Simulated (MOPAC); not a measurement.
**SiCl3F (trichlorofluorosilane) at MNDOD**

We compute a geometry optimisation of SiCl3F (trichlorofluorosilane). 

Program for the calculation: MOPAC 23.2.5.

13 further runs of the same task are left out: 13 set aside as unsound or not needed.

## (1) Starting point

SiCl3F: 5 atoms, total charge 0, spin state singlet. SMILES: `F[Si](Cl)(Cl)Cl`. All atoms were displaced at random from a relaxed shape. The run starts from this shape.

Bond lengths: F1–Si2 1.592 Å, Si2–Cl3 1.996 Å, Si2–Cl4 1.978 Å, Si2–Cl5 1.994 Å. Angles: F1–Si2–Cl3 105.3°, F1–Si2–Cl4 106.2°, F1–Si2–Cl5 105.2°, Cl3–Si2–Cl4 113.6°, Cl3–Si2–Cl5 112.8°, Cl4–Si2–Cl5 112.8°.

## (2) A structure relaxation at MNDOD

input.mop reads:

```
CYCLES=300 MULLIK GNORM=0.05 DISP BONDS MNDOD AUX(PRECISION=6) THREADS=1
job Cl3FSi

F      0.843753    -0.884629     1.021680
Si     0.002146    -0.008465    -0.007834
Cl    -1.588865     0.625219     1.016598
Cl    -0.450096    -1.210016    -1.512240
Cl     1.218412     1.477977    -0.543849
```

On the command line:

```bash
mopac input.mop
```

input.out:

```text
MOPAC v23.2.5
MNDOD CALCULATION RESULTS
[...]
 *  GNORM      - EXIT WHEN GRADIENT NORM DROPS BELOW 0.050
[...]
           Empirical Formula: F Si Cl3  =     5 atoms
      MOLECULAR POINT GROUP   :   C1
[...]
 CYCLE:     1 TIME:   0.016 TIME LEFT:  2.00D  GRAD.:   170.339 HEAT: -195.5877
[...]
 CYCLE:    20 TIME:   0.008 TIME LEFT:  2.00D  GRAD.:     0.032 HEAT: -206.0092
[...]
     SCF FIELD WAS ACHIEVED
[...]
                              SUM =       -206.00915 KCAL/MOL = FINAL HEAT OF FORMATION
          TOTAL ENERGY            =      -1366.61494 EV
          ELECTRONIC ENERGY       =      -3374.84172 EV
          CORE-CORE REPULSION     =       2008.22678 EV
          COSMO AREA              =        135.93 SQUARE ANGSTROMS
          COSMO VOLUME            =        127.91 CUBIC ANGSTROMS
          GRADIENT NORM           =          0.03215          =       0.01438 PER ATOM
          IONIZATION POTENTIAL    =         12.188182 EV
          HOMO LUMO ENERGIES (EV) =        -12.188 -1.000
          NO. OF FILLED LEVELS    =         16
          MOLECULAR WEIGHT        =        153.4429         POINT GROUP:  C3v
[...]
                             CARTESIAN COORDINATES
   1    F        0.920011383    -0.969755312     1.115865419
   2   Si        0.034622188    -0.031333233     0.031074402
   3   Cl       -1.634928630     0.658710847     0.995926770
   4   Cl       -0.485190632    -1.210516483    -1.560683368
   5   Cl        1.214840991     1.527654980    -0.578311889
           Empirical Formula: F Si Cl3  =     5 atoms
      MOLECULAR POINT GROUP   :   C3v
[...]
              NET ATOMIC CHARGES AND DIPOLE CONTRIBUTIONS
  ATOM NO.   TYPE          CHARGE      No. of ELECS.   s-Pop       p-Pop       d-Pop
    1          F          -0.246708        7.2467     1.82260     5.42411
    2         Si           0.530029        3.4700     0.96034     1.83301     0.67662
    3         Cl          -0.094447        7.0944     1.94802     5.11995     0.02648
    4         Cl          -0.094392        7.0944     1.94802     5.11990     0.02648
    5         Cl          -0.094483        7.0945     1.94803     5.11998     0.02648
 DIPOLE           X         Y         Z       TOTAL
 POINT-CHG.    -0.592     0.626    -0.725     1.126
 HYBRID         0.138    -0.146     0.169     0.263
 SUM           -0.453     0.480    -0.556     0.863
[...]
 * JOB ENDED NORMALLY *
[...]
```

Run time: 0.18 s. Hardware: 1 thread of Arm Neoverse N1, shared host.

The path in brief:

| step | energy from the first frame kept (eV) | largest force (eV/Å) |
| --- | --- | --- |
| 0 | 0.0000 | 5.6601 |
| 1 | -0.0750 | 4.7479 |
| 2 | -0.1555 | 3.0890 |
| 3 | -0.3446 | 2.3549 |
| 4 | -0.4237 | 1.1293 |
| 5 | -0.4427 | 0.3332 |
| 6 | -0.4466 | 0.2108 |
| 7 | -0.4499 | 0.1163 |
| 8 | -0.4510 | 0.1012 |
| 9 | -0.4513 | 0.0389 |
| 10 | -0.4516 | 0.0409 |
| 11 | -0.4518 | 0.0345 |
| 12 | -0.4519 | 0.0152 |
| 13 | -0.4519 | 0.0102 |
| 14 | -0.4519 | 0.0097 |
| 15 | -0.4519 | 0.0068 |
| 16 | -0.4519 | 0.0047 |
| 17 | -0.4519 | 0.0040 |
| 18 | -0.4519 | 0.0021 |
| 19 | -0.4519 | 0.0008 |

After the run. Bond lengths: F1–Si2 1.686 Å, Si2–Cl3 2.048 Å, Si2–Cl4 2.048 Å, Si2–Cl5 2.048 Å. Angles: F1–Si2–Cl3 108.2°, F1–Si2–Cl4 108.2°, F1–Si2–Cl5 108.2°, Cl3–Si2–Cl4 110.7°, Cl3–Si2–Cl5 110.7°, Cl4–Si2–Cl5 110.7°.

## (3) Results

At MNDOD:

```
               quantity            value
total energy at the end     -50.22217 Eh
          dipole moment           0.86 D
            HOMO energy        -12.19 eV
            LUMO energy         -1.00 eV
          HOMO–LUMO gap         11.19 eV
      heat of formation  -206.0 kcal/mol
```

In words: At the final geometry: Bond lengths: F1–Si2 1.686 Å, Si2–Cl3 2.048 Å, Si2–Cl4 2.048 Å, Si2–Cl5 2.048 Å. Angles: F1–Si2–Cl3 108.2°, F1–Si2–Cl4 108.2°, F1–Si2–Cl5 108.2°, Cl3–Si2–Cl4 110.7°, Cl3–Si2–Cl5 110.7°, Cl4–Si2–Cl5 110.7°. The optimisation took 19 steps and changed the energy by -0.452 eV. Mulliken charges run from -0.43 on F1 to +1.39 on Si2.
